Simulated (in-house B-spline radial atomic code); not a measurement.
# Ac: excited configurations

How much energy does it take to promote electrons of Ac to other shells? Each configuration is solved by itself and compared with the reference.

The numbers are computed with in-house B-spline radial atomic code version 1 (scalar-relativistic (spin-free one-electron X2C) CAM-B3LYP, spin-polarised, spherical density, exact exchange averaged over the configuration, Fermi nucleus, basis-set limit), except any that are marked as measured or tabulated.

## 1. The system

```
element       : actinium (Z = 89)
charge        : 0
electrons     : 89
configuration : [Rn] 6d1 7s2
Hamiltonian   : scalar-relativistic (X2C)
nucleus       : Fermi, rms radius 5.670 fm
```

Outer shells as boxes (Hund's rule):

[Rn] 6d1 7s2
```
[Rn] core
6d [↑ ][  ][  ][  ][  ]
7s [↑↓]
```

Where spins are not typed, each open shell is filled with up spins first.

## 2. The reference configuration

The run's settings:

```ini
Z = 89
electrons = 89.0
configuration = [Rn] 6d1 7s2
hamiltonian = x2c
method = camb3lyp
spin_polarised = True
nucleus = fermi
rms_radius = 5.669742287528599
mass_number = 227
atomic_mass = 227.027750594
speed_of_light = 137.035999084
exact_exchange = averaged over the configuration
```

The run is started by

```
$ python run_scf.py task.json out
```

task.json lists these runs, among others, and the program works through them in turn.

Results of the run (chosen fields of its result record, rounded):

```text
{
  "status": "converged",
  "scf [iteration, energy, orbital gradient]": [
    [1, -25711.4349989, 1.24],
    [2, -25712.9135407, 0.112],
    [3, -25713.1670049, 0.0367],
    [4, -25713.1890331, 0.0157],
    [5, -25713.1909969, 0.00294],
    [6, -25713.1913964, 0.000902],
    [7, -25713.1914258, 0.000119],
    [8, -25713.1914265, 4.82e-05],
    [9, -25713.1914266, 8.49e-06],
    [10, -25713.1914266, 3.29e-06],
    [11, -25713.1914266, 8.28e-07]
  ],
  "energy [hartree]": {"total": -25713.1914266, "kinetic": 30975.8377056, "nuclear": -65924.6256438, "coulomb": 9693.71650232, "exact_exchange": -92.7549198901, "xc": -365.365070866},
  "orbitals [hartree, bohr; first row names the columns]": [
    ["name", "occ", "eps", "<r>", "<r^2>", "<1/r>", "r_max"],
    ["1s up", 1.0, -3921.8921, 0.013409, 0.00025835, 132.41, 0.0075553],
    ["1s down", 1.0, -3921.8922, 0.013409, 0.00025835, 132.41, 0.0075553],
    ["2s up", 1.0, -725.10649, 0.059212, 0.0042259, 31.533, 0.050578],
    ["2s down", 1.0, -725.10602, 0.059212, 0.0042259, 31.533, 0.050578],
    ["2p up", 3.0, -613.50034, 0.054827, 0.0036998, 23.697, 0.0422],
    ["2p down", 3.0, -613.49995, 0.054827, 0.0036998, 23.697, 0.0422],
    ["3s up", 1.0, -181.48789, 0.15458, 0.027503, 11.18, 0.14368],
    ["3s down", 1.0, -181.48772, 0.15458, 0.027502, 11.18, 0.14368],
    ["3p up", 3.0, -149.97759, 0.15761, 0.02894, 9.1359, 0.14492],
    ["3p down", 3.0, -149.97742, 0.15761, 0.02894, 9.1359, 0.14492],
    ["3d up", 5.0, -119.24413, 0.14415, 0.024309, 8.3107, 0.11862],
    ["3d down", 5.0, -119.24376, 0.14415, 0.024309, 8.3107, 0.11862],
    ["4s up", 1.0, -45.460918, 0.33767, 0.12884, 4.6866, 0.32098],
    ["4s down", 1.0, -45.460515, 0.33767, 0.12884, 4.6865, 0.32098],
    ["4p up", 3.0, -35.051621, 0.36094, 0.14813, 3.9592, 0.34006],
    ["4p down", 3.0, -35.051243, 0.36094, 0.14813, 3.9592, 0.34006],
    ["4d up", 5.0, -23.51337, 0.37726, 0.16398, 3.519, 0.34498],
    ["4d down", 5.0, -23.512844, 0.37726, 0.16398, 3.519, 0.34498],
    ["5s up", 1.0, -9.9152565, 0.71596, 0.57306, 2.0127, 0.67568],
    ["5s down", 1.0, -9.9137273, 0.71597, 0.57308, 2.0127, 0.67567],
    ["5p up", 3.0, -6.7309549, 0.80301, 0.72398, 1.6963, 0.74704],
    ["5p down", 3.0, -6.7294462, 0.80305, 0.72405, 1.6962, 0.74704],
    ["4f up", 7.0, -11.344736, 0.37891, 0.1689, 3.1521, 0.30233],
    ["4f down", 7.0, -11.344285, 0.3789, 0.16889, 3.1521, 0.30233],
    ["5d up", 5.0, -3.1035472, 0.96222, 1.0532, 1.3716, 0.85805],
    ["5d down", 5.0, -3.1020692, 0.96216, 1.0529, 1.3716, 0.85813],
    ["6s up", 1.0, -1.6431418, 1.6131, 2.9098, 0.82599, 1.4695],
    ["6s down", 1.0, -1.6371141, 1.6091, 2.8943, 0.82832, 1.4678],
    ["6p up", 3.0, -0.85981276, 1.9782, 4.4138, 0.65353, 1.7463],
    ["6p down", 3.0, -0.84648424, 1.9677, 4.3645, 0.65741, 1.741],
    ["6d up", 1.0, -0.14989707, 3.4696, 14.264, 0.37156, 2.6571],
    ["7s up", 1.0, -0.19431237, 4.3452, 21.35, 0.29146, 3.7414],
    ["7s down", 1.0, -0.18419276, 4.4294, 22.213, 0.28496, 3.785]
  ],
  "sum_r [bohr^k]": {"-1": 777.257, "1": 58.26501, "2": 111.6406}
}
```

Run time: 2 s. Hardware: 1 thread, shared host.

## 3. Run with [Xe] 4f14 5d10 6s2 6p5 6d1 7s2 8p1

The settings differ from step 2 so:

```diff
@@ -2,3 +2,3 @@
 electrons = 89.0
-configuration = [Rn] 6d1 7s2
+configuration = [Xe] 4f14 5d10 6s2 6p5 6d1 7s2 8p1
 hamiltonian = x2c
```

From the record:

```text
{
  "status": "converged",
  "iterations": 11,
  "energy [hartree]": {"total": -25712.3582006, "kinetic": 30975.0405038, "nuclear": -65898.3963082, "coulomb": 9668.66448297, "exact_exchange": -92.511182846, "xc": -365.155696291},
  "orbitals [hartree, bohr; first row names the columns]": [
    ["name", "occ", "eps", "<r>"],
    ["1s up", 1.0, -3922.1893, 0.013409],
    ["1s down", 1.0, -3922.1875, 0.013409],
    ["2s up", 1.0, -725.39962, 0.059212],
    ["2s down", 1.0, -725.39813, 0.059212],
    ["2p up", 3.0, -613.79401, 0.054827],
    ["2p down", 3.0, -613.79195, 0.054827],
    ["3s up", 1.0, -181.7796, 0.15458],
    ["3s down", 1.0, -181.77813, 0.15458],
    ["3p up", 3.0, -150.26936, 0.15761],
    ["3p down", 3.0, -150.26758, 0.15761],
    ["3d up", 5.0, -119.53574, 0.14415],
    ["3d down", 5.0, -119.53413, 0.14415],
    ["4s up", 1.0, -45.751979, 0.33766],
    ["4s down", 1.0, -45.74917, 0.33766],
    ["4p up", 3.0, -35.342477, 0.36094],
    ["4p down", 3.0, -35.33951, 0.36094],
    ["4d up", 5.0, -23.80404, 0.37725],
    ["4d down", 5.0, -23.801273, 0.37724],
    ["5s up", 1.0, -10.204558, 0.71581],
    ["5s down", 1.0, -10.196539, 0.7159],
    ["5p up", 3.0, -7.0190064, 0.8028],
    ["5p down", 3.0, -7.0111087, 0.80304],
    ["4f up", 7.0, -11.635231, 0.37889],
    ["4f down", 7.0, -11.632683, 0.37887],
    ["5d up", 5.0, -3.3895092, 0.96133],
    ["5d down", 5.0, -3.380007, 0.95944],
    ["6s up", 1.0, -1.9149423, 1.5967],
    ["6s down", 1.0, -1.8612818, 1.5879],
    ["6p up", 3.0, -1.1121487, 1.9294],
    ["6p down", 2.0, -1.0661183, 1.9269],
    ["6d up", 1.0, -0.33992957, 2.922],
    ["7s up", 1.0, -0.33744415, 3.816],
    ["7s down", 1.0, -0.31934655, 3.9204],
    ["8p up", 1.0, -0.047637766, 13.414]
  ],
  "sum_r [bohr^k]": {"-1": 776.9633, "1": 67.84015, "2": 289.1744},
  "energy_minus_base [hartree]": 0.833226062
}
```

It took 4.7 s on 1 thread, shared host.

energy_minus_base is the energy less that of the reference run.

## 4. Run with [Xe] 4f14 5d9 6s2 6p6 6d1 7s2 8s1

The settings differ from step 3 so:

```diff
@@ -2,3 +2,3 @@
 electrons = 89.0
-configuration = [Xe] 4f14 5d10 6s2 6p5 6d1 7s2 8p1
+configuration = [Xe] 4f14 5d9 6s2 6p6 6d1 7s2 8s1
 hamiltonian = x2c
```

From the record:

```text
{
  "status": "converged",
  "iterations": 12,
  "energy [hartree]": {"total": -25710.0657368, "kinetic": 30973.4595734, "nuclear": -65875.1491271, "coulomb": 9648.81527987, "exact_exchange": -92.3868128202, "xc": -364.804650191},
  "orbitals [hartree, bohr; first row names the columns]": [
    ["name", "occ", "eps", "<r>"],
    ["1s up", 1.0, -3922.4585, 0.013409],
    ["1s down", 1.0, -3922.4583, 0.013409],
    ["2s up", 1.0, -725.68944, 0.059212],
    ["2s down", 1.0, -725.68059, 0.059212],
    ["2p up", 3.0, -614.08276, 0.054827],
    ["2p down", 3.0, -614.07471, 0.054826],
    ["3s up", 1.0, -182.05695, 0.15458],
    ["3s down", 1.0, -182.0532, 0.15458],
    ["3p up", 3.0, -150.54649, 0.1576],
    ["3p down", 3.0, -150.54233, 0.1576],
    ["3d up", 5.0, -119.81653, 0.14415],
    ["3d down", 5.0, -119.80927, 0.14415],
    ["4s up", 1.0, -46.019207, 0.33762],
    ["4s down", 1.0, -46.010091, 0.33763],
    ["4p up", 3.0, -35.60792, 0.36089],
    ["4p down", 3.0, -35.599225, 0.36088],
    ["4d up", 5.0, -24.069095, 0.37716],
    ["4d down", 5.0, -24.057941, 0.37722],
    ["5s up", 1.0, -10.443599, 0.71401],
    ["5s down", 1.0, -10.398906, 0.7135],
    ["5p up", 3.0, -7.2411948, 0.79891],
    ["5p down", 3.0, -7.1867635, 0.79867],
    ["4f up", 7.0, -11.899264, 0.37867],
    ["4f down", 7.0, -11.889503, 0.3785],
    ["5d up", 5.0, -3.5752556, 0.9492],
    ["5d down", 4.0, -3.5342299, 0.95029],
    ["6s up", 1.0, -1.9674187, 1.5669],
    ["6s down", 1.0, -1.9441736, 1.5675],
    ["6p up", 3.0, -1.1307338, 1.888],
    ["6p down", 3.0, -1.1047983, 1.8848],
    ["6d up", 1.0, -0.32487858, 2.8552],
    ["7s up", 1.0, -0.31869904, 3.7688],
    ["7s down", 1.0, -0.30382136, 3.8718],
    ["8s up", 1.0, -0.067762948, 10.053]
  ],
  "sum_r [bohr^k]": {"-1": 776.7033, "1": 64.85216, "2": 203.3887},
  "energy_minus_base [hartree]": 3.12568982
}
```

Wall time 5.9 s (1 thread, shared host).

(Part 1 of 2 ends here.)
